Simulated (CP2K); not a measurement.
**AM1 run of C2H3AlO (SMILES C=[C]1[O][AlH]1)**

Aim: the vertical ionisation energy of C2H3AlO at AM1, from 2 runs. 

The results are computed with CP2K 2026.2.

2 further runs of the same task are left out: 1 that didn't finish, 1 set aside as unsound or not needed.

## (1) Starting point

C2H3AlO: 7 atoms, total charge 0, spin state singlet. SMILES: `C=[C]1[O][AlH]1`. The shape comes from GFN2-xTB, which is rough for such elements, and wasn't checked as a minimum.

Bond lengths: C1–C2 1.316 Å, C2–Al4 1.882 Å, O3–Al4 1.670 Å, C1–H5 1.079 Å, C1–H6 1.077 Å, Al4–H7 1.518 Å. Angles: C1–C2–Al4 175.6°, C2–Al4–O3 51.6°, C2–C1–H5 122.3°, C2–C1–H6 120.4°, C2–Al4–H7 157.4°, O3–Al4–H7 151.0°, H5–C1–H6 117.3°. A long bond or contact: C2–O3 1.558 Å.

## (2) Energy and gradient at AM1

File qs.inp:

```
&GLOBAL
   PROJECT qs
   RUN_TYPE ENERGY_FORCE
   PRINT_LEVEL MEDIUM
&END GLOBAL

&FORCE_EVAL
   METHOD QS
   &DFT
      CHARGE 0
      MULTIPLICITY 1
      &QS
         METHOD AM1
         EPS_DEFAULT 1.0E-10
         &SE
            &COULOMB
               CUTOFF [angstrom] 50
               RC_RANGE [angstrom] 0
            &END COULOMB
            &EXCHANGE
               CUTOFF [angstrom] 50
               RC_RANGE [angstrom] 0
            &END EXCHANGE
         &END SE
      &END QS
      &POISSON
         PERIODIC NONE
         POISSON_SOLVER ANALYTIC
      &END POISSON
      &SCF
         SCF_GUESS ATOMIC
         EPS_SCF 1.0E-07
         MAX_SCF 30
         &OT ON
            MINIMIZER DIIS
            PRECONDITIONER FULL_ALL
         &END OT
         &OUTER_SCF
            EPS_SCF 1.0E-07
            MAX_SCF 10
         &END OUTER_SCF
      &END SCF
      &PRINT
         &MOMENTS
            PERIODIC F
            REFERENCE COM
            MAX_MOMENT 1
         &END MOMENTS
         &MO_CUBES
            NLUMO 1
            NHOMO -1
            WRITE_CUBE F
         &END MO_CUBES
         &HIRSHFELD OFF
         &END HIRSHFELD
      &END PRINT
   &END DFT
   &SUBSYS
      &CELL
         ABC [angstrom] 12.5 13.3 14.5
         PERIODIC NONE
      &END CELL
      &COORD
         C     -0.591180     0.930070     0.941210
         C     -0.162860     0.129280    -0.010790
         O      1.083760    -0.760000     0.274480
         Al     0.554390    -1.060030    -1.280850
         H     -0.109410     0.988320     1.905090
         H     -1.449880     1.559450     0.779080
         H      0.675170    -1.787100    -2.608200
      &END COORD
      &TOPOLOGY
         &CENTER_COORDINATES
         &END CENTER_COORDINATES
      &END TOPOLOGY
   &END SUBSYS
   &PRINT
      &FORCES ON
      &END FORCES
   &END PRINT
&END FORCE_EVAL
```

The run is started by

```
OMP_NUM_THREADS=1 cp2k.psmp -i qs.inp -o qs.out
```

Log:

```text
CP2K| version string:                                       CP2K version 2026.2
[...]
 GLOBAL| Method name                                                        CP2K
[...]
 GLOBAL| Run type                                                   ENERGY_FORCE
[...]
                             - Atoms:                                          7
[...]
                             - Spherical basis functions:                     19
[...]
 Number of electrons:                                                         20
[...]
     1 OT DIIS     0.15E+00    0.0     0.35544950       -20.7663882801 -2.08E+01
[...]
     9 OT DIIS     0.15E+00    0.0     0.00000005       -24.4275589818 -1.78E-12
  *** SCF run converged in     9 steps ***
  Core-core repulsion energy [eV]:                           1000.68029855527038
  Core Hamiltonian energy [eV]:                             -1065.78918944759266
  Two-electron integral energy [eV]:                        -1199.19758648146626
  Electronic energy [eV]:                                   -1665.38798268832579
  Total energy [eV]:                                         -664.70768413305541
  Atomic reference energy [eV]:                               665.96999036554257
  Heat of formation [kcal/mol]:                                29.10947555911169
[...]
 SE_DIPOLE| Moment [Debye]          0.38587561       0.78547014       2.33242617
 SE_DIPOLE| Derivative [a.u.]       0.00000000       0.00000000       0.00000000
 *** WARNING in qs_scf_post_se.F:140 :: Printing of MO cube files not ***
 *** implemented for Semi-Empirical method.                           ***
 ENERGY| Total FORCE_EVAL ( QS ) energy [hartree]            -24.427558981823129
 FORCES| Atomic forces [hartree/bohr]
 FORCES|   Atom     x               y               z               |f|
 FORCES|      1  3.60325898E-03 -8.35798931E-03 -1.14291605E-02   1.46104473E-02
 FORCES|      2  7.25873221E-02 -7.68271466E-02 -3.64189804E-02   1.11792987E-01
 FORCES|      3 -3.19773828E-02  3.65448338E-02  2.18031841E-02   5.32302238E-02
 FORCES|      4 -3.52415989E-02  2.35721809E-02 -1.13638331E-02   4.38948141E-02
 FORCES|      5  5.60275019E-03  1.78459393E-03  1.34978329E-02   1.47230118E-02
 FORCES|      6 -1.20493980E-02  9.41048694E-03 -1.01534374E-03   1.53224077E-02
 FORCES|      7 -2.52495160E-03  1.38730403E-02  2.49263007E-02   2.86383850E-02
 FORCES| Sum    -9.02056208E-17  1.02695630E-15 -7.00828284E-16
 FORCES| Total atomic force                                       1.24656992E-15
[...]
```

It took 1 s on 1 thread of Intel Xeon 6975P-C (Granite Rapids), shared host; peak memory 0.19 GiB.

## (3) The doublet cation at the same level

File qs.inp:

```
&GLOBAL
   PROJECT_NAME qs
   RUN_TYPE ENERGY_FORCE
   PRINT_LEVEL MEDIUM
&END
&FORCE_EVAL
   METHOD QS
   &DFT
      CHARGE 1
      MULTIPLICITY 2
      SPIN_POLARIZED T
      &QS
         METHOD AM1
         EPS_DEFAULT 1.0E-10
         &SE
            &COULOMB
               CUTOFF [angstrom] 50
               RC_RANGE [angstrom] 0
            &END
            &EXCHANGE
               CUTOFF [angstrom] 50
               RC_RANGE [angstrom] 0
            &END
         &END
      &END
      # no periodic images
      &POISSON
         PERIODIC NONE
         POISSON_SOLVER ANALYTIC
      &END
      &SCF
         SCF_GUESS ATOMIC
         EPS_SCF 1.0E-07
         MAX_SCF 40
         &OT ON
            MINIMIZER CG
            PRECONDITIONER FULL_SINGLE_INVERSE
         &END
         &OUTER_SCF
            EPS_SCF 1.0E-07
            MAX_SCF 10
         &END
      &END
      # extra output
      &PRINT
         &MOMENTS
            PERIODIC F
            REFERENCE COM
            MAX_MOMENT 1
         &END
         &MO_CUBES
            NLUMO 1
            NHOMO -1
            WRITE_CUBE F
         &END
         &HIRSHFELD OFF
         &END
      &END
   &END
   # structure
   &SUBSYS
      # box in angstrom
      &CELL
         ABC [angstrom] 12.5 13.3 14.5
         PERIODIC NONE
      &END
      &COORD
         C     -0.591180     0.930070     0.941210
         C     -0.162860     0.129280    -0.010790
         O      1.083760    -0.760000     0.274480
         Al     0.554390    -1.060030    -1.280850
         H     -0.109410     0.988320     1.905090
         H     -1.449880     1.559450     0.779080
         H      0.675170    -1.787100    -2.608200
      &END
      &TOPOLOGY
         &CENTER_COORDINATES
         &END
      &END
   &END
   # extra output
   &PRINT
      &FORCES ON
      &END
   &END
&END
```

The run is started by

```
OMP_NUM_THREADS=1 cp2k.psmp -i qs.inp -o qs.out
```

Log:

```text
CP2K| version string:                                       CP2K version 2026.2
[...]
 GLOBAL| Method name                                                        CP2K
[...]
 GLOBAL| Run type                                                   ENERGY_FORCE
[...]
                             - Atoms:                                          7
[...]
                             - Spherical basis functions:                     19
[...]
 Number of electrons:                                                         10
[...]
     1 OT CG       0.80E-01    0.0     0.19613094       -20.1392798584 -2.01E+01
[...]
    17 OT CG       0.56E+00    0.0     0.00000010       -24.0980840999 -3.13E-12
  *** SCF run converged in    17 steps ***
  Core-core repulsion energy [eV]:                           1000.68029855527038
  Core Hamiltonian energy [eV]:                             -1033.81402150322947
  Two-electron integral energy [eV]:                        -1245.21698740657644
  Electronic energy [eV]:                                   -1656.42251520651757
  Total energy [eV]:                                         -655.74221665124719
  Atomic reference energy [eV]:                               665.96999036554257
  Heat of formation [kcal/mol]:                               235.85808363933864
[...]
 SE_DIPOLE| Moment [Debye]          1.87508451      -1.10105604       0.92963681
 SE_DIPOLE| Derivative [a.u.]       0.00000000       0.00000000       0.00000000
 *** WARNING in qs_scf_post_se.F:140 :: Printing of MO cube files not ***
 *** implemented for Semi-Empirical method.                           ***
 ENERGY| Total FORCE_EVAL ( QS ) energy [hartree]            -24.098084099948540
 FORCES| Atomic forces [hartree/bohr]
 FORCES|   Atom     x               y               z               |f|
 FORCES|      1 -2.19856882E-02  4.58392819E-02  5.86631479E-02   7.76271548E-02
 FORCES|      2  1.41959423E-01 -1.58409945E-01 -8.82791726E-02   2.30302845E-01
 FORCES|      3 -7.52370005E-02  7.82406428E-02  3.44331846E-02   1.13876462E-01
 FORCES|      4 -3.09348319E-02  2.86821933E-03 -4.75644260E-02   5.68116637E-02
 FORCES|      5  8.44804398E-03  3.11373196E-03  2.16658056E-02   2.34621377E-02
 FORCES|      6 -1.88982735E-02  1.46528872E-02 -2.04789703E-03   2.40009526E-02
 FORCES|      7 -3.35167276E-03  1.36951813E-02  2.31293576E-02   2.70879842E-02
 FORCES| Sum     6.59194921E-17 -8.32667268E-17 -2.08166817E-16
 FORCES| Total atomic force                                       2.33692428E-16
[...]
```

Wall time 2 s (1 thread of Intel Xeon 6975P-C (Granite Rapids), shared host); peak memory 0.18 GiB.

## (4) What came out

At AM1:

| quantity | value |
| --- | --- |
| singlet C2H3AlO: total energy | -24.42756 Eh |
| singlet C2H3AlO: dipole moment | 2.49 D |
| singlet C2H3AlO: heat of formation at this unrelaxed shape | 29.1 kcal/mol |
| singlet C2H3AlO: largest force on an atom | 5.749 eV/Å |
| doublet cation: total energy | -24.09808 Eh |
| doublet cation: heat of formation at this unrelaxed shape | 235.9 kcal/mol |
| doublet cation: largest force on an atom | 11.843 eV/Å |
| vertical ionisation energy (to the doublet cation) | 8.965 eV |

In words: Removing an electron at fixed nuclei costs 8.97 eV (207 kcal/mol). The largest force (singlet C2H3AlO) is 5.75 eV/Å: the shape isn't a stationary point for this species at this level.
